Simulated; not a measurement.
# Sn5Se2S3: from a guess to a relaxed structure, part 3 of 4

Aim: relax a trial structure of Sn5Se2S3 and see where it ends.

DFT PBE, scalar-relativistic, plane waves, PAW. Earlier steps stand in the parts before.

## (4) Full relaxation

The end of the coarse run is made exact in the group found at a tolerance of 0.06 Å and reduced to its primitive cell.

The input, input.yaml:

```yaml
crystal:
  lattice:
    - [2.102565031, 1.2139164866, 17.0516670469]
    - [-2.102565031, 1.2139164866, 17.0516670469]
    - [0.0, -2.4278329732, 17.0516670469]
  atoms:
    - { symbol: Sn, position: [0.1989009228, 0.1989009228, 0.1989009228] }
    - { symbol: Sn, position: [0.8010990772, 0.8010990772, 0.8010990772] }
    - { symbol: Sn, position: [0.3978180065, 0.3978180065, 0.3978180065] }
    - { symbol: Sn, position: [0.0, 0.0, 0.0] }
    - { symbol: Sn, position: [0.6021819935, 0.6021819935, 0.6021819935] }
    - { symbol: Se, position: [0.0994862829, 0.0994862829, 0.0994862829] }
    - { symbol: Se, position: [0.9005137171, 0.9005137171, 0.9005137171] }
    - { symbol: S, position: [0.5, 0.5, 0.5] }
    - { symbol: S, position: [0.6988842523, 0.6988842523, 0.6988842523] }
    - { symbol: S, position: [0.3011157477, 0.3011157477, 0.3011157477] }
basis:
  ecutwfc: 420
kpoints:
  mp_grid: { grid: [12, 12, 12] }
hamiltonian:
  xc: pbe
scf:
  occupations: { method: gaussian, width: 0.01 }
output:
  forces: true
  stress: true
  eigenvalues: true
relax:
  adjacent_minimum: "off"
  f_tol: 0.01
  max_steps: 80
  cell: { stress_tol: 0.05 }
```

Command:

```sh
$ dft run input.yaml --threads 4 --pin off --max-ram 8192MiB --backend cpu --events-out ev --progress --plain --runs-dir out
```

The program printed:

```text
Warning: RAYON_NUM_THREADS=4 ignored (pool sized by the plan → 4); use --threads N
basis.fft_grid_basis auto: the FFT boxes are laid along the combinations [[1, 0, -1], [0, 1, -1], [0, 0, 1]] of the cell's own vectors, 4.205, 4.205 and 17.224 Å long. The dense box has 30×30×120 points. Along the cell's own vectors, as sized, it would have 120×120×120, 16.00 times as many. Of the 12 symmetry operations that the crystal satisfies within crystal.symmetry.tolerance (time reversal apart; of a slab, those that keep its plane) the dense box along the cell's own vectors carries 12, and the one as laid loses 8 of those. basis.fft_grid_basis: typed keeps the cell's own vectors: state it where this run's energies or levels are differenced outside the engine with another run's, or held beside a run that keeps those vectors.
Engine: dft, x86_64-unknown-linux-gnu
Pseudopotentials: kind: paw
Pseudopotential: Sn, paw, valence charge 14, recommended cutoff 420 eV (normal), Sn.paw
Pseudopotential: Se, paw, valence charge 16, recommended cutoff 420 eV (normal), Se.paw
Pseudopotential: S, paw, valence charge 6, recommended cutoff 420 eV (normal), S.paw
Functional definition: PBE
  parameter kappa = 0.804
  parameter beta = 0.06672455060314922
  exchange = pbe_x(kappa = kappa, mu = beta*pi^2/3)
  correlation = pbe_c(beta = beta)
Crystal: 10 atoms, lattice volume = 261.130 Å³
Basis set: ecut = 420 eV, 5025 PW (Γ), FFT grids on a1−a3, a2−a3, a3, exchange–correlation on 60×60×240 points (8 copies of the dense FFT grid, shifted against one another)
Bands: 72, of which v1, the nominal top of the filled ones, is band 60 counted from 1 (59 counted from 0)
Symmetry: 12 space group operations
Space group: R-3m (ITA 166), of the structure as read, at distance tolerance 6.4e-5 Å
k-points: 189 of 1728
Non-local potential: Sn, projectors of the file, l = 0: 2, l = 1: 2, l = 2: 2, l = 3: 2
Non-local potential: Se, projectors of the file, l = 0: 2, l = 1: 2, l = 2: 3, l = 3: 1
Non-local potential: S, projectors of the file, l = 0: 2, l = 1: 2, l = 2: 2
PAW form: soft (Blöchl's): semilocal exchange-correlation on the pseudo side does not see the compensation charge
PAW one-centre angular grid: Sn, 590 points (default); XC on 64 Gauss nodes
PAW one-centre angular grid: Se, 590 points (default); XC on 64 Gauss nodes
PAW one-centre angular grid: S, 110 points (default); XC on 64 Gauss nodes
Initial density: superposition of atomic densities (neutral atoms: chi_scale 0, normalization atom), corrected by the library's trained network
Initial wavefunctions: pseudopotential atomic-orbital guess
Functional: x = pbe(κ = 0.804, μ = 0.2195149727645171), c = pbe(β = 0.06672455060314922)
SCF iter   1: F=—  HF=-43769.570047 eV  |F-HF|=—  |Δ(HF+E_count)|=         —  Δρ=8.99e-4  dr2=5.04e-3  ethr=1.77e-3  ⟨swp⟩=6.0  Hψ=51097  notcnv=0  defer=6
preconditioner: auto → Resta (q_TF=auto, 2.397 Å⁻¹)  ε∞=3.0  [insulator: Δε(μ)=0.249 eV  Ē_g=16.253 eV  σ=0.010 eV  W_gap=1.00  n_scr=66 (ndim 8)  ℏωp=23.0 eV  f_vac=0.003  D(μ)=0.00/eV (n_scr^D=0)  ε∞_Penn≈3.0]
SCF iter   2: F=—  HF=-43769.566249 eV  |F-HF|=—  |Δ(HF+E_count)|=   3.80e-3  Δρ=5.78e-4  dr2=1.21e-3  ethr=4.20e-6  ⟨swp⟩=2.8  Hψ=29099  notcnv=0  defer=1034
SCF iter   3: F=—  HF=-43769.566290 eV  |F-HF|=—  |Δ(HF+E_count)|=   4.13e-5  Δρ=1.98e-4  dr2=1.65e-4  ethr=1.01e-6  ⟨swp⟩=3.0  Hψ=25012  notcnv=0  defer=1034
SCF iter   4: F=—  HF=-43769.566327 eV  |F-HF|=—  |Δ(HF+E_count)|=   3.67e-5  Δρ=7.24e-5  dr2=1.47e-5  ethr=1.38e-7  ⟨swp⟩=2.0  Hψ=16275  notcnv=0  defer=1034
SCF iter   5: F=—  HF=-43769.566061 eV  |F-HF|=—  |Δ(HF+E_count)|=   2.66e-4  Δρ=2.17e-5  dr2=6.31e-6  ethr=1.23e-8  ⟨swp⟩=2.0  Hψ=22034  notcnv=0  defer=1034
SCF iter   6: F=—  HF=-43769.566062 eV  |F-HF|=—  |Δ(HF+E_count)|=   8.97e-7  Δρ=7.01e-6  dr2=2.32e-7  ethr=5.26e-9  ⟨swp⟩=2.0  Hψ=15495  notcnv=0  defer=1034
SCF iter   7: F=-43769.566062 eV  HF=-43769.566062 eV  |F-HF|=1.63e-8  |Δ(HF+E_count)|=   3.10e-7  Δρ=2.21e-6  dr2=2.65e-8  ethr=8.33e-11  ⟨swp⟩=10.4  Hψ=65919  notcnv=0
SCF 1 converged in 7 iterations: F = -43769.566062 eV  dr2 = 2.65e-8
relax step   1: F+E_penalty+E_count = -43769.56606247 eV  Δ(F+E_penalty+E_count) = +0.000e0 eV  max|allowed force component| = 1.355e-2 eV/Å  Δτ_max = 0.0000 Å  P = +0.013 GPa  Ω = 261.130 Å³  (7 SCF iters, dr2 threshold 1.00e-7 eV, accepted)
Crystal: 10 atoms, lattice volume = 261.261 Å³
Basis set: ecut = 420 eV, 5013 PW (Γ), FFT grids on a1−a3, a2−a3, a3, exchange–correlation on 60×60×240 points (8 copies of the dense FFT grid, shifted against one another)
Initial density: handed on by an earlier stage of this run
Initial wavefunctions: those handed on with the density
iter 1 solved again at ethr=2.12e-7 eV; its pass at ethr=3.10e-3 eV (dr2=2.55e-4 eV) is discarded
SCF iter   1: F=—  HF=-43769.567004 eV  |F-HF|=—  |Δ(HF+E_count)|=         —  Δρ=1.82e-4  dr2=2.24e-4  ethr=2.12e-7  ⟨swp⟩=3.9  Hψ=62758  notcnv=0  defer=2
preconditioner: auto → Resta (q_TF=auto, 2.396 Å⁻¹)  ε∞=3.0  [insulator: Δε(μ)=0.232 eV  Ē_g=16.255 eV  σ=0.010 eV  W_gap=1.00  n_scr=66 (ndim 8)  ℏωp=23.0 eV  f_vac=0.004  D(μ)=0.00/eV (n_scr^D=0)  ε∞_Penn≈3.0]
SCF iter   2: F=—  HF=-43769.566989 eV  |F-HF|=—  |Δ(HF+E_count)|=   1.55e-5  Δρ=9.43e-5  dr2=2.87e-5  ethr=1.87e-7  ⟨swp⟩=2.0  Hψ=14180  notcnv=0
SCF iter   3: F=—  HF=-43769.566743 eV  |F-HF|=—  |Δ(HF+E_count)|=   2.46e-4  Δρ=4.16e-5  dr2=7.97e-6  ethr=2.39e-8  ⟨swp⟩=1.7  Hψ=14794  notcnv=0
SCF iter   4: F=—  HF=-43769.566745 eV  |F-HF|=—  |Δ(HF+E_count)|=   1.88e-6  Δρ=1.07e-5  dr2=1.96e-6  ethr=6.64e-9  ⟨swp⟩=2.0  Hψ=17500  notcnv=0
iter 5 did not close the SCF: its close was put off for the readings that it lacked (scf_convergence_deferred on its scf_iter line)
SCF iter   5: F=-43769.566745 eV  HF=-43769.566745 eV  |F-HF|=5.65e-9  |Δ(HF+E_count)|=   4.49e-8  Δρ=3.78e-6  dr2=5.81e-8  ethr=1.63e-9  ⟨swp⟩=2.0  Hψ=14913  notcnv=0
SCF iter   6: F=-43769.566745 eV  HF=-43769.566745 eV  |F-HF|=1.02e-10  |Δ(HF+E_count)|=   2.21e-8  Δρ=8.63e-7  dr2=2.42e-9  ethr=4.84e-11  ⟨swp⟩=4.6  Hψ=55806  notcnv=0
SCF 2 converged in 6 iterations: F = -43769.566745 eV  dr2 = 2.42e-9
relax step   2: F+E_penalty+E_count = -43769.56674470 eV  Δ(F+E_penalty+E_count) = -6.822e-4 eV  max|allowed force component| = 1.092e-2 eV/Å  Δτ_max = 0.0063 Å  P = -0.009 GPa  Ω = 261.261 Å³  energy of the carried Pulay correction = -1.856e-5 eV  (6 SCF iters, dr2 threshold 6.76e-8 eV, accepted)
Crystal: 10 atoms, lattice volume = 261.219 Å³
iter 1 solved again at ethr=2.28e-8 eV; its pass at ethr=3.10e-3 eV (dr2=2.74e-5 eV) is discarded
SCF iter   1: F=—  HF=-43769.567077 eV  |F-HF|=—  |Δ(HF+E_count)|=         —  Δρ=8.37e-5  dr2=2.76e-5  ethr=2.28e-8  ⟨swp⟩=3.7  Hψ=57517  notcnv=0  defer=6
preconditioner: auto → Resta (q_TF=auto, 2.397 Å⁻¹)  ε∞=3.0  [insulator: Δε(μ)=0.235 eV  Ē_g=16.255 eV  σ=0.010 eV  W_gap=1.00  n_scr=66 (ndim 8)  ℏωp=23.0 eV  f_vac=0.004  D(μ)=0.00/eV (n_scr^D=0)  ε∞_Penn≈3.0]
SCF iter   2: F=—  HF=-43769.566980 eV  |F-HF|=—  |Δ(HF+E_count)|=   9.68e-5  Δρ=4.09e-5  dr2=4.29e-6  ethr=2.28e-8  ⟨swp⟩=2.5  Hψ=18633  notcnv=0
SCF iter   3: F=—  HF=-43769.566817 eV  |F-HF|=—  |Δ(HF+E_count)|=   1.64e-4  Δρ=1.58e-5  dr2=9.01e-7  ethr=3.57e-9  ⟨swp⟩=1.4  Hψ=13726  notcnv=0
SCF iter   4: F=—  HF=-43769.566817 eV  |F-HF|=—  |Δ(HF+E_count)|=   1.25e-7  Δρ=3.53e-6  dr2=2.44e-7  ethr=7.51e-10  ⟨swp⟩=2.0  Hψ=16810  notcnv=0
SCF iter   5: F=—  HF=-43769.566817 eV  |F-HF|=—  |Δ(HF+E_count)|=  5.60e-10  Δρ=1.30e-6  dr2=8.72e-9  ethr=2.03e-10  ⟨swp⟩=1.7  Hψ=14216  notcnv=0
SCF iter   6: F=-43769.566817 eV  HF=-43769.566817 eV  |F-HF|=5.82e-11  |Δ(HF+E_count)|=   3.57e-9  Δρ=3.76e-7  dr2=6.34e-10  ethr=6.21e-12  ⟨swp⟩=7.0  Hψ=49785  notcnv=0
SCF 3 converged in 6 iterations: F = -43769.566817 eV  dr2 = 6.34e-10
relax step   3: F+E_penalty+E_count = -43769.56681664 eV  Δ(F+E_penalty+E_count) = -7.194e-5 eV  max|allowed force component| = 3.800e-3 eV/Å  Δτ_max = 0.0036 Å  P = -0.002 GPa  Ω = 261.219 Å³  energy of the carried Pulay correction = -1.259e-5 eV  (6 SCF iters, dr2 threshold 7.45e-9 eV, accepted)
Initial wavefunctions: pseudopotential atomic-orbital guess (no wavefunctions were taken with the density)
iter 1 solved again at ethr=1.55e-7 eV; its pass at ethr=3.10e-3 eV (dr2=1.86e-4 eV) is discarded
SCF iter   1: F=—  HF=-43769.566661 eV  |F-HF|=—  |Δ(HF+E_count)|=         —  Δρ=9.60e-5  dr2=5.04e-7  ethr=1.55e-7  ⟨swp⟩=3.4  Hψ=86404  notcnv=0
SCF iter   2: F=—  HF=-43769.566722 eV  |F-HF|=—  |Δ(HF+E_count)|=   6.16e-5  Δρ=4.84e-5  dr2=1.28e-7  ethr=4.20e-10  ⟨swp⟩=2.3  Hψ=24582  notcnv=0
SCF iter   3: F=—  HF=-43769.566830 eV  |F-HF|=—  |Δ(HF+E_count)|=   1.07e-4  Δρ=1.49e-6  dr2=3.95e-9  ethr=1.07e-10  ⟨swp⟩=2.0  Hψ=16774  notcnv=0
SCF iter   4: F=—  HF=-43769.566830 eV  |F-HF|=—  |Δ(HF+E_count)|=   4.32e-8  Δρ=2.73e-7  dr2=1.17e-10  ethr=3.29e-12  ⟨swp⟩=2.2  Hψ=23707  notcnv=0
iter 5 did not close the SCF: its close was put off for the readings that it lacked (scf_convergence_deferred on its scf_iter line)
SCF iter   5: F=-43769.566830 eV  HF=-43769.566830 eV  |F-HF|=1.46e-11  |Δ(HF+E_count)|=  1.75e-10  Δρ=9.30e-8  dr2=4.48e-11  ethr=1.00e-12  ⟨swp⟩=1.0  Hψ=13608  notcnv=0
iter 6 did not close the SCF: its close was put off for the readings that it lacked (scf_convergence_deferred on its scf_iter line)
SCF iter   6: F=-43769.566830 eV  HF=-43769.566830 eV  |F-HF|=0.00e0  |Δ(HF+E_count)|=    0.00e0  Δρ=2.51e-8  dr2=3.12e-12  ethr=1.00e-12  ⟨swp⟩=1.0  Hψ=13608  notcnv=0
iter 7 did not close the SCF: its close was put off for the readings that it lacked (scf_convergence_deferred on its scf_iter line)
SCF iter   7: F=-43769.566830 eV  HF=-43769.566830 eV  |F-HF|=7.28e-12  |Δ(HF+E_count)|=  1.46e-11  Δρ=1.09e-8  dr2=3.44e-13  ethr=1.00e-12  ⟨swp⟩=1.0  Hψ=13608  notcnv=0
iter 8 did not close the SCF: its close was put off for the readings that it lacked (scf_convergence_deferred on its scf_iter line)
SCF iter   8: F=-43769.566830 eV  HF=-43769.566830 eV  |F-HF|=7.28e-12  |Δ(HF+E_count)|=  1.46e-11  Δρ=6.07e-9  dr2=8.30e-14  ethr=1.00e-12  ⟨swp⟩=1.0  Hψ=13608  notcnv=0
SCF iter   9: F=-43769.566830 eV  HF=-43769.566830 eV  |F-HF|=0.00e0  |Δ(HF+E_count)|=  1.46e-11  Δρ=2.81e-9  dr2=1.71e-14  ethr=1.00e-12  ⟨swp⟩=1.3  Hψ=28302  notcnv=0
SCF 4 converged in 9 iterations: F = -43769.566830 eV  dr2 = 1.71e-14
relax step   4: F+E_penalty+E_count = -43769.56682988 eV  Δ(F+E_penalty+E_count) = -1.324e-5 eV  max|allowed force component| = 3.793e-3 eV/Å  Δτ_max = 0.0000 Å  P = -0.002 GPa  Ω = 261.219 Å³  stress off target by 4.69e-3 GPa  SCF on the basis re-selected at this cell (its energy is not comparable with the rows above)  (9 SCF iters)
basis re-selected at this cell: Δ(F+E_penalty+E_count) = -1.324e-5 eV, ΔP = -0.000 GPa vs the last step (what re-selecting the basis moved, of the pressure what is left beyond the Pulay correction that the steps carried, after the strain that the cell walked since its last selection, with what the two solves' SCF thresholds leave and, on support functions, any second-order correction that the steps lacked; it is no measure of the basis error at this ecutwfc). This SCF's stress stands 4.69e-3 GPa from its target on what of the cell is left free (relax.cell.stress_tol is 5.00e-2 GPa) and its largest allowed force component is 3.79e-3 eV/Å (relax.f_tol is 1.00e-2 eV/Å): within both
SCF converged after 9 iterations
Free energy (F): -43769.566830 eV
Harris-Foulkes:  -43769.566830 eV  (|F-HF|=0.00e0)
Internal energy: -43769.566830 eV  (E = F + TS)
E sigma→0 (E₀):  -43769.566830 eV
Fermi energy:    8.721829 eV
--- Per-component energies (eV) ---
  E_band       = -1292.052065
  E_kinetic    = 1476.756964
  E_local      = -10722.013268  (includes V_loc(G=0)·N_el)
  E_nonlocal   = -1270.601945
  E_hartree    = 5742.089290
  E_xc         = -2415.742538
  E_vxc        = -940.441913  (∫ρ·V_xc dr)
  E_paw        = -26284.452472  (= ΣΔE_a)
  E_vpaw       = -1319.929314  (= ΣTr[D̂ρ^β])
  E_aug_tail   = -0.001167  (compensation charges beyond the density's cutoff)
  E_ewald      = -10295.601693
  E_smearing   = -0.000000  (= −TS)
  E_closure    = -0.000000  (closes the sum)
  Σ components = -43769.566830   (vs F -43769.566830, Δ=0.00e0)
--- Forces (eV/Å), atoms counted from 1 ---
  atom   1  Sn     0.00000000     0.00000000     0.00188868
  atom   2  Sn     0.00000000    -0.00000000    -0.00188868
  atom   3  Sn     0.00000000     0.00000000     0.00379283
  atom   4  Sn    -0.00000000     0.00000000    -0.00000000
  atom   5  Sn     0.00000000    -0.00000000    -0.00379283
  atom   6  Se     0.00000000    -0.00000000    -0.00100317
  atom   7  Se     0.00000000     0.00000000     0.00100317
  atom   8  S      0.00000000    -0.00000000    -0.00000000
  atom   9  S     -0.00000000    -0.00000000     0.00111796
  atom  10  S      0.00000000     0.00000000    -0.00111796
  max |Σ_I F_I| component: 2.31e-18 eV/Å
--- Stress (GPa, compression-positive) ---
       -0.000630       0.000000      -0.000000
        0.000000      -0.000630       0.000000
       -0.000000       0.000000      -0.004692
  P = ⅓ Tr σ = -0.0020 GPa (-0.020 kbar)
--- Band table (eV; the first three rows and the last of 189) ---
  k-point 0: bands = ["-39.1075", "-39.1075", "-39.1052", "-39.1052", "-39.1052", "-39.1052", "-39.0940", "-39.0940", "-39.0940", "-39.0940", "-13.1302", "-13.1262", "-13.1262", "-13.1236", "-13.1236", "-13.1173", "-13.1173", "-13.1150", "-13.1150", "-13.1145", "-13.1145", "-13.1124", "-13.1124", "-13.1099", "-13.1099", "-13.1086", "-13.1077", "-13.1069", "-13.1069", "-13.1046", "-13.1046", "-13.1022", "-13.1022", "-13.0954", "-13.0954", "-5.2567", "-5.0182", "-4.9288", "-4.4101", "-4.3469", "0.7160", "0.7645", "2.2727", "2.2787", "3.5177", "6.0024", "6.0024", "6.0467", "6.0467", "6.0961", "6.0961", "6.1760", "6.6066", "6.6066", "6.6314", "6.6314", "7.1225", "7.1514", "8.2047", "8.2365", "9.4666", "9.5144", "10.0777", "10.0777", "10.1327", "10.1327", "11.2705", "11.2761", "11.4599", "11.4599", "11.6393", "11.6393"]
  k-point 1: bands = ["-39.1075", "-39.1075", "-39.1052", "-39.1052", "-39.1052", "-39.1052", "-39.0940", "-39.0940", "-39.0940", "-39.0940", "-13.1299", "-13.1268", "-13.1251", "-13.1244", "-13.1236", "-13.1178", "-13.1162", "-13.1159", "-13.1143", "-13.1139", "-13.1138", "-13.1129", "-13.1114", "-13.1100", "-13.1092", "-13.1087", "-13.1075", "-13.1071", "-13.1070", "-13.1049", "-13.1042", "-13.1027", "-13.1026", "-13.0960", "-13.0952", "-5.2109", "-4.9791", "-4.8843", "-4.3825", "-4.3149", "0.7611", "0.8274", "2.1890", "2.2503", "3.2543", "5.6664", "5.7254", "5.8354", "5.9498", "6.0123", "6.0861", "6.1683", "6.2231", "6.5394", "6.5718", "6.6218", "7.3756", "7.5157", "8.0741", "8.4067", "9.0599", "9.2842", "10.0341", "10.3330", "10.4899", "10.7577", "10.8109", "11.1419", "11.1486", "11.9012", "12.0129", "12.3074"]
  k-point 2: bands = ["-39.1075", "-39.1075", "-39.1052", "-39.1052", "-39.1052", "-39.1052", "-39.0940", "-39.0940", "-39.0940", "-39.0940", "-13.1302", "-13.1283", "-13.1254", "-13.1240", "-13.1220", "-13.1195", "-13.1181", "-13.1150", "-13.1132", "-13.1125", "-13.1123", "-13.1121", "-13.1104", "-13.1093", "-13.1090", "-13.1085", "-13.1084", "-13.1070", "-13.1055", "-13.1046", "-13.1036", "-13.1029", "-13.1020", "-13.0973", "-13.0948", "-5.0781", "-4.8669", "-4.7568", "-4.3060", "-4.2275", "0.9165", "0.9725", "1.9940", "2.0835", "2.6888", "4.9013", "5.2811", "5.4951", "5.5501", "5.6953", "5.7356", "5.9713", "6.1081", "6.4438", "6.5955", "7.0618", "7.1595", "7.4136", "7.7366", "8.0494", "9.4071", "10.0878", "10.1661", "10.2429", "10.2800", "10.7698", "11.1026", "11.1371", "11.7488", "12.1875", "12.3130", "12.3481"]
  k-point 188: bands = ["-39.1075", "-39.1075", "-39.1052", "-39.1052", "-39.1052", "-39.1052", "-39.0940", "-39.0940", "-39.0940", "-39.0940", "-13.1302", "-13.1262", "-13.1262", "-13.1236", "-13.1236", "-13.1171", "-13.1171", "-13.1154", "-13.1154", "-13.1145", "-13.1145", "-13.1120", "-13.1120", "-13.1105", "-13.1105", "-13.1086", "-13.1077", "-13.1061", "-13.1061", "-13.1043", "-13.1043", "-13.1031", "-13.1031", "-13.0953", "-13.0953", "-5.1946", "-5.1734", "-4.7242", "-4.6148", "-4.2528", "0.4831", "1.3655", "1.4488", "3.1019", "3.1229", "6.0024", "6.0024", "6.0467", "6.0467", "6.0962", "6.0962", "6.4996", "6.5170", "6.6000", "6.6000", "6.6380", "6.6380", "7.7087", "7.7436", "8.5485", "9.0545", "9.8962", "9.8962", "10.2526", "10.2989", "10.6190", "10.6190", "10.7613", "10.7613", "12.3710", "12.3979", "12.4611"]
--- Relaxed structure (3 steps of the walk, 3 accepted, 1 SCFs on fresh bases) ---
  F+E_penalty+E_count = -43769.56682988 eV   max|allowed force component| = 3.793e-3 eV/Å   (the final SCF, on the basis selected at the relaxed cell)
  cell:  # Å, volume = 261.2188 Å³
    - [2.0986312015268163, 1.2116452891312592, 17.121492831181236]
    - [-2.0986312015268163, 1.2116452891312592, 17.121492831181236]
    - [8.688002176456156e-34, -2.4232905782625185, 17.121492831181236]
  atoms:
    - { symbol: Sn, position: [0.19890637739280467, 0.19890637739280467, 0.19890637739280467] }
    - { symbol: Sn, position: [0.8010936226071953, 0.8010936226071953, 0.8010936226071953] }
    - { symbol: Sn, position: [0.39783250207206455, 0.39783250207206455, 0.39783250207206455] }
    - { symbol: Sn, position: [-7.630002412105157e-21, -7.630002412105123e-21, -7.630002412105105e-21] }
    - { symbol: Sn, position: [0.6021674979279354, 0.6021674979279354, 0.6021674979279354] }
    - { symbol: Se, position: [0.0994871900812256, 0.0994871900812256, 0.0994871900812256] }
    - { symbol: Se, position: [0.9005128099187746, 0.9005128099187746, 0.9005128099187746] }
    - { symbol: S, position: [0.5, 0.5, 0.5] }
    - { symbol: S, position: [0.6989369658986997, 0.6989369658986997, 0.6989369658986997] }
    - { symbol: S, position: [0.3010630341013003, 0.3010630341013003, 0.3010630341013003] }
```

Wall time 13 min (4 threads of Intel Xeon at 2.50GHz (Skylake/Cascade Lake), shared host); peak memory 2.5 GiB.

Step by step:

```csv
step,energy from step 1 (eV/cell),largest force component (eV/Å),pressure (GPa),volume (Å³)
1,0.0000,0.0136,0.01,261.13
2,-0.0007,0.0109,-0.01,261.26
3,-0.0008,0.0038,0.00,261.22
4,-0.0008,0.0038,0.00,261.22
```

Step 1 is the start. Step 4 repeats the geometry before it on a plane-wave basis chosen anew for that cell, so its energy need not be comparable with the rows above.

Lengths and angles in the start's conventional setting:

|  | before | after | change |
| --- | --- | --- | --- |
| a (Å) | 4.205 | 4.197 | -0.2 % |
| b (Å) | 4.205 | 4.197 | -0.2 % |
| c (Å) | 51.155 | 51.364 | +0.4 % |
| volume (Å³/atom) | 26.11 | 26.12 | 0.0 % |
| shortest distance (Å) | 2.934 | 2.935 | 0.0 % |
| space group (0.01 Å) | R-3m | R-3m | same |

Forces and stress were held to the start's 12 operations: a distortion of lower symmetry was not tested.

(Part 3 of 4 ends here.)
